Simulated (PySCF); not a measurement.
# C5H11Ga: a tour of settings, part 2 of 2

PySCF 2.14.0. Atoms count from 0. The steps go on from the part before.

## 4. NMR shieldings: PBE0/3-21G

The job: settings as JSON, then the geometry in Å.

```
{"job": {"kind": "nmr", "xc": "PBE0", "basis": "3-21G", "pop": true, "scf": {"aux": "def2-universal-jkfit", "damp": 0.2}}, "charge": 0, "multiplicity": 1}
C      3.505162    -0.383747     0.263462
Ga     1.689757     0.526119     0.189820
C      0.001882    -0.535385    -0.035880
C     -1.259743    -0.106113    -0.115701
C     -2.432597    -1.030617    -0.280794
C     -1.613676     1.348855    -0.045968
H      4.182193     0.010629    -0.501085
H      3.993046    -0.228013     1.231044
H      3.414662    -1.463843     0.106476
H      1.685223     2.118183     0.331023
H      0.167366    -1.616523    -0.097735
H     -2.996340    -0.767270    -1.175610
H     -2.115114    -2.067346    -0.360260
H     -3.104874    -0.935291     0.571861
H     -0.711937     1.950616     0.087516
H     -2.116850     1.657318    -0.962637
H     -2.295159     1.534458     0.784557
```

Level: GIAO PBE0/3-21G NMR shielding, non-relativistic, gas phase.

What it wrote:

```text
damping 0.20 in the first 6 cycles
final grid: 128424 points
cycle   1  E = -2110.9278986263  dE = -1.442e+00  |g| = 4.538e-01  |ddm| = 3.597e+00
cycle   2  E = -2110.9533694115  dE = -2.547e-02  |g| = 3.361e-01  |ddm| = 8.192e-01
cycle   3  E = -2110.9594359564  dE = -6.067e-03  |g| = 3.076e-01  |ddm| = 6.374e-01
cycle   4  E = -2110.9573574254  dE =  2.079e-03  |g| = 3.144e-01  |ddm| = 6.211e-01
cycle   5  E = -2110.9500522037  dE =  7.305e-03  |g| = 3.595e-01  |ddm| = 6.884e-01
cycle   6  E = -2110.8805963682  dE =  6.946e-02  |g| = 6.103e-01  |ddm| = 1.023e+00
cycle   7  E = -2110.7133244070  dE =  1.673e-01  |g| = 1.003e+00  |ddm| = 1.679e+00
cycle   8  E = -2110.9842290525  dE = -2.709e-01  |g| = 3.995e-02  |ddm| = 1.021e+00
cycle   9  E = -2110.9844853997  dE = -2.563e-04  |g| = 2.574e-02  |ddm| = 6.854e-02
cycle  10  E = -2110.9846676126  dE = -1.822e-04  |g| = 2.107e-03  |ddm| = 3.247e-02
cycle  11  E = -2110.9846689514  dE = -1.339e-06  |g| = 6.776e-04  |ddm| = 3.921e-03
cycle  12  E = -2110.9846690620  dE = -1.105e-07  |g| = 1.475e-04  |ddm| = 7.134e-04
cycle  13  E = -2110.9846690690  dE = -7.058e-09  |g| = 2.444e-05  |ddm| = 2.857e-04
cycle  14  E = -2110.9846690692  dE = -1.510e-10  |g| = 5.031e-06  |ddm| = 4.070e-05
converged SCF energy = -2110.9846690692

GIAO shielding tensors (ppm)
atom      isotropic    diamagn.    paramagn.     s11        s22        s33       span
  0 C      206.386     248.723     -42.337    188.322    211.899    218.936     30.613
  1 Ga    1844.306    2613.574    -769.269   1642.519   1890.424   1999.975    357.457
  2 C       85.743     250.683    -164.940      0.452     89.029    167.747    167.296
  3 C       67.752     247.619    -179.867    -31.800     56.903    178.151    209.951
  4 C      181.124     247.835     -66.711    162.222    173.184    207.966     45.744
  5 C      182.233     249.066     -66.833    168.536    171.305    206.859     38.323
  6 H       32.644      29.499       3.145     28.231     29.274     40.427     12.196
  7 H       32.711      29.526       3.185     28.301     29.292     40.540     12.239
  8 H       32.278      30.049       2.229     27.069     30.888     38.877     11.809
  9 H       25.169      29.181      -4.013     20.955     21.145     33.406     12.451
 10 H       26.575      32.122      -5.548     24.408     24.889     30.428      6.020
 11 H       31.057      30.919       0.138     27.212     29.763     36.197      8.985
 12 H       31.310      30.218       1.092     26.939     30.232     36.757      9.818
 13 H       31.023      30.793       0.230     27.324     29.553     36.193      8.869
 14 H       29.910      30.552      -0.642     23.693     30.901     35.136     11.444
 15 H       31.232      31.812      -0.580     27.502     29.605     36.589      9.087
 16 H       31.226      31.850      -0.624     27.430     29.661     36.588      9.158
```

It took 15 s on 1 thread of Intel Xeon at 2.70GHz, shared host.

In short: δ C3 141.8, C2 123.8, C4 28.4, C5 27.3, H9 8.10, H10 6.70 ppm.

## 5. NMR shieldings: PBE0/pcSseg-1

Same as in step 4 but for these lines:

```diff
@@ -1,2 +1,2 @@
-{"job": {"kind": "nmr", "xc": "PBE0", "basis": "3-21G", "pop": true, "scf": {"aux": "def2-universal-jkfit", "damp": 0.2}}, "charge": 0, "multiplicity": 1}
+{"job": {"kind": "nmr", "xc": "PBE0", "basis": "pcSseg-1", "pop": true}, "charge": 0, "multiplicity": 1}
 C      3.505162    -0.383747     0.263462
```

Level: GIAO PBE0/pcSseg-1 NMR shielding, non-relativistic, gas phase.

What it wrote:

```text
coarse grid: 60512 points
cycle   1  E = -2121.1247717076  dE = -2.612e-01  |g| = 1.060e+00  |ddm| = 3.682e+00
cycle   2  E = -2121.0430510813  dE =  8.172e-02  |g| = 1.260e+00  |ddm| = 1.381e+00
cycle   3  E = -2121.2527152198  dE = -2.097e-01  |g| = 8.841e-02  |ddm| = 8.897e-01
cycle   4  E = -2121.2538046802  dE = -1.089e-03  |g| = 3.751e-02  |ddm| = 9.961e-02
cycle   5  E = -2121.2541432446  dE = -3.386e-04  |g| = 5.763e-03  |ddm| = 3.371e-02
cycle   6  E = -2121.2541512283  dE = -7.984e-06  |g| = 2.164e-03  |ddm| = 8.650e-03
final grid: 128424 points
cycle   7  E = -2121.2541318543  dE =  1.090e-06  |g| = 2.982e-03  |ddm| = 5.293e-03
cycle   8  E = -2121.2541289421  dE =  2.912e-06  |g| = 4.425e-03  |ddm| = 7.100e-03
cycle   9  E = -2121.2541342641  dE = -5.322e-06  |g| = 4.894e-04  |ddm| = 4.257e-03
cycle  10  E = -2121.2541343225  dE = -5.841e-08  |g| = 5.210e-05  |ddm| = 4.145e-04
cycle  11  E = -2121.2541343233  dE = -7.285e-10  |g| = 7.687e-06  |ddm| = 5.034e-05
converged SCF energy = -2121.2541343233

GIAO shielding tensors (ppm)
atom      isotropic    diamagn.    paramagn.     s11        s22        s33       span
  0 C      185.331     252.962     -67.631    164.527    194.777    196.688     32.160
  1 Ga    1166.933    2638.954   -1472.021    958.286   1173.428   1369.086    410.800
  2 C       44.757     259.828    -215.071    -54.680     52.445    136.505    191.185
  3 C       19.313     260.249    -240.936   -103.200      5.847    155.294    258.494
  4 C      155.813     246.967     -91.154    133.926    146.374    187.139     53.213
  5 C      158.311     249.795     -91.484    144.966    146.112    183.854     38.888
  6 H       31.282      28.866       2.416     27.088     28.058     38.701     11.613
  7 H       31.338      28.966       2.372     27.223     27.992     38.798     11.575
  8 H       30.968      31.421      -0.453     26.034     29.087     37.783     11.749
  9 H       24.689      28.967      -4.278     19.841     21.271     32.955     13.114
 10 H       25.161      34.976      -9.815     22.642     23.335     29.507      6.865
 11 H       29.617      28.688       0.929     26.174     28.173     34.504      8.330
 12 H       29.762      30.560      -0.798     25.815     28.992     34.479      8.664
 13 H       29.577      28.673       0.904     26.268     27.953     34.510      8.242
 14 H       28.338      32.250      -3.911     22.638     29.133     33.244     10.606
 15 H       29.862      30.141      -0.279     26.594     28.070     34.921      8.327
 16 H       29.861      30.118      -0.257     26.537     28.145     34.902      8.364
```

Wall time 36 s (1 thread of Intel Xeon at 2.70GHz, shared host); peak memory 0.92 GiB.

In short: δ C3 167.6, C2 142.2, C4 31.1, C5 28.6, H9 7.03, H10 6.56 ppm.

## 6. Excited states and response: PBE0/def2-SVPD

Same as in step 5 but for these lines:

```diff
@@ -1,2 +1,2 @@
-{"job": {"kind": "nmr", "xc": "PBE0", "basis": "pcSseg-1", "pop": true}, "charge": 0, "multiplicity": 1}
+{"job": {"kind": "uv", "xc": "PBE0", "basis": "def2-SVPD", "nstates": 6, "ntriplets": 5, "tda": true, "scf": {"damp": 0.9, "max_cycle": 50}}, "charge": 0, "multiplicity": 1}
 C      3.505162    -0.383747     0.263462
```

Level: TDA PBE0/def2-SVPD, vertical, gas phase, core orbitals frozen in the response.

What it wrote:

```text
damping 0.90 in the first 6 cycles
final grid: 128424 points
cycle   1  E = -2121.0161884127  dE = -2.674e-01  |g| = 6.604e-01  |ddm| = 6.645e+00
cycle   2  E = -2121.0514369928  dE = -3.525e-02  |g| = 5.037e-01  |ddm| = 2.334e-01
cycle   3  E = -2121.0721759584  dE = -2.074e-02  |g| = 3.867e-01  |ddm| = 1.813e-01
cycle   4  E = -2121.0845182094  dE = -1.234e-02  |g| = 2.987e-01  |ddm| = 1.423e-01
cycle   5  E = -2121.0919484002  dE = -7.430e-03  |g| = 2.324e-01  |ddm| = 1.132e-01
cycle   6  E = -2121.0890541107  dE =  2.894e-03  |g| = 2.822e-01  |ddm| = 9.162e-01
cycle   7  E = -2121.0787876745  dE =  1.027e-02  |g| = 3.828e-01  |ddm| = 1.057e+00
cycle   8  E = -2121.1045374158  dE = -2.575e-02  |g| = 2.045e-02  |ddm| = 5.929e-01
cycle   9  E = -2121.1046262940  dE = -8.888e-05  |g| = 3.244e-03  |ddm| = 4.037e-02
cycle  10  E = -2121.1046277283  dE = -1.434e-06  |g| = 2.187e-03  |ddm| = 9.136e-03
cycle  11  E = -2121.1046288922  dE = -1.164e-06  |g| = 3.577e-04  |ddm| = 3.832e-03
cycle  12  E = -2121.1046289285  dE = -3.632e-08  |g| = 9.977e-05  |ddm| = 9.580e-04
cycle  13  E = -2121.1046289311  dE = -2.617e-09  |g| = 2.733e-05  |ddm| = 2.139e-04
cycle  14  E = -2121.1046289313  dE = -1.978e-10  |g| = 5.433e-06  |ddm| = 6.300e-05
converged SCF energy = -2121.1046289313

Static polarisability (au): isotropic 96.380, principal 67.212 89.886 132.044

Singlet excitations
state   eV       nm        f      main configurations
  1   4.8307    256.7   0.00031   H-1->L 0.98
  2   4.9459    250.7   0.00041   H-2->L 0.98
  3   5.2430    236.5   0.25362   H->L 0.94
  4   6.5255    190.0   0.01515   H->L+1 0.92
  5   6.9131    179.3   0.12006   H-1->L+1 0.84, H-2->L+1 0.13
  6   6.9974    177.2   0.00611   H-1->L+3 0.90

Triplet excitations (Tamm-Dancoff, eV): 3.7544 4.4469 4.6090 5.8302 6.3625
```

Run time: 63 s. Hardware: 1 thread of Intel Xeon at 2.70GHz, shared host; peak memory 0.9 GiB.

Despite heavy damping, the SCF converged in 14 cycles.

Key values: HOMO -7.23 eV, LUMO -1.32 eV; lowest singlet 4.83 eV.

## 7. Summary of results

What follows sums up all 2 parts.

| quantity | value |
| --- | --- |
| ¹³C shifts against TMS (PBE0/pcSseg-1) | 167.6, 142.2, 31.1, 28.6, 1.6 ppm |
| ¹H shifts against TMS (PBE0/pcSseg-1, means over atoms taken as alike) | 7.03, 6.56, 2.36, 2.07, 0.52 ppm |
| shieldings of Ga (PBE0/pcSseg-1) | Ga1 1166.9 ppm |
| surface potential, least and greatest | -0.64 V and 1.92 V |
| lowest singlet (PBE0/def2-SVPD) | 4.81 eV (258 nm), f = 0.000 |
| brightest single state of those computed | state 3, 5.11 eV, f = 0.217 |
| lowest triplet | 3.75 eV |

In words: Single values in the summary come from the first run of each kind that ended normally (PBE0/pcSseg-1; PBE0/def2-SVPD), which need not be the best level. At PBE0/pcSseg-1: The widest tensor belongs to Ga1: span 411 ppm, with a paramagnetic part of -1472 ppm. At PBE0/pcSseg-1, counted by nearest atom on the grid, the HOMO lies on C2 44 %; C3 30 %, the LUMO on Ga1 47 %; C3 15 %. The first singlet state (HOMO−1→LUMO 0.99) lies at 4.81 eV and is dark; of the 6 states computed, the strongest absorption comes from state 3 at 5.11 eV. The lowest triplet lies 1.06 eV below the lowest singlet (triplets in Tamm-Dancoff, singlets in full TDDFT). Spin-orbit coupling is left out, which matters for shieldings and couplings at and beside the heavy atoms.
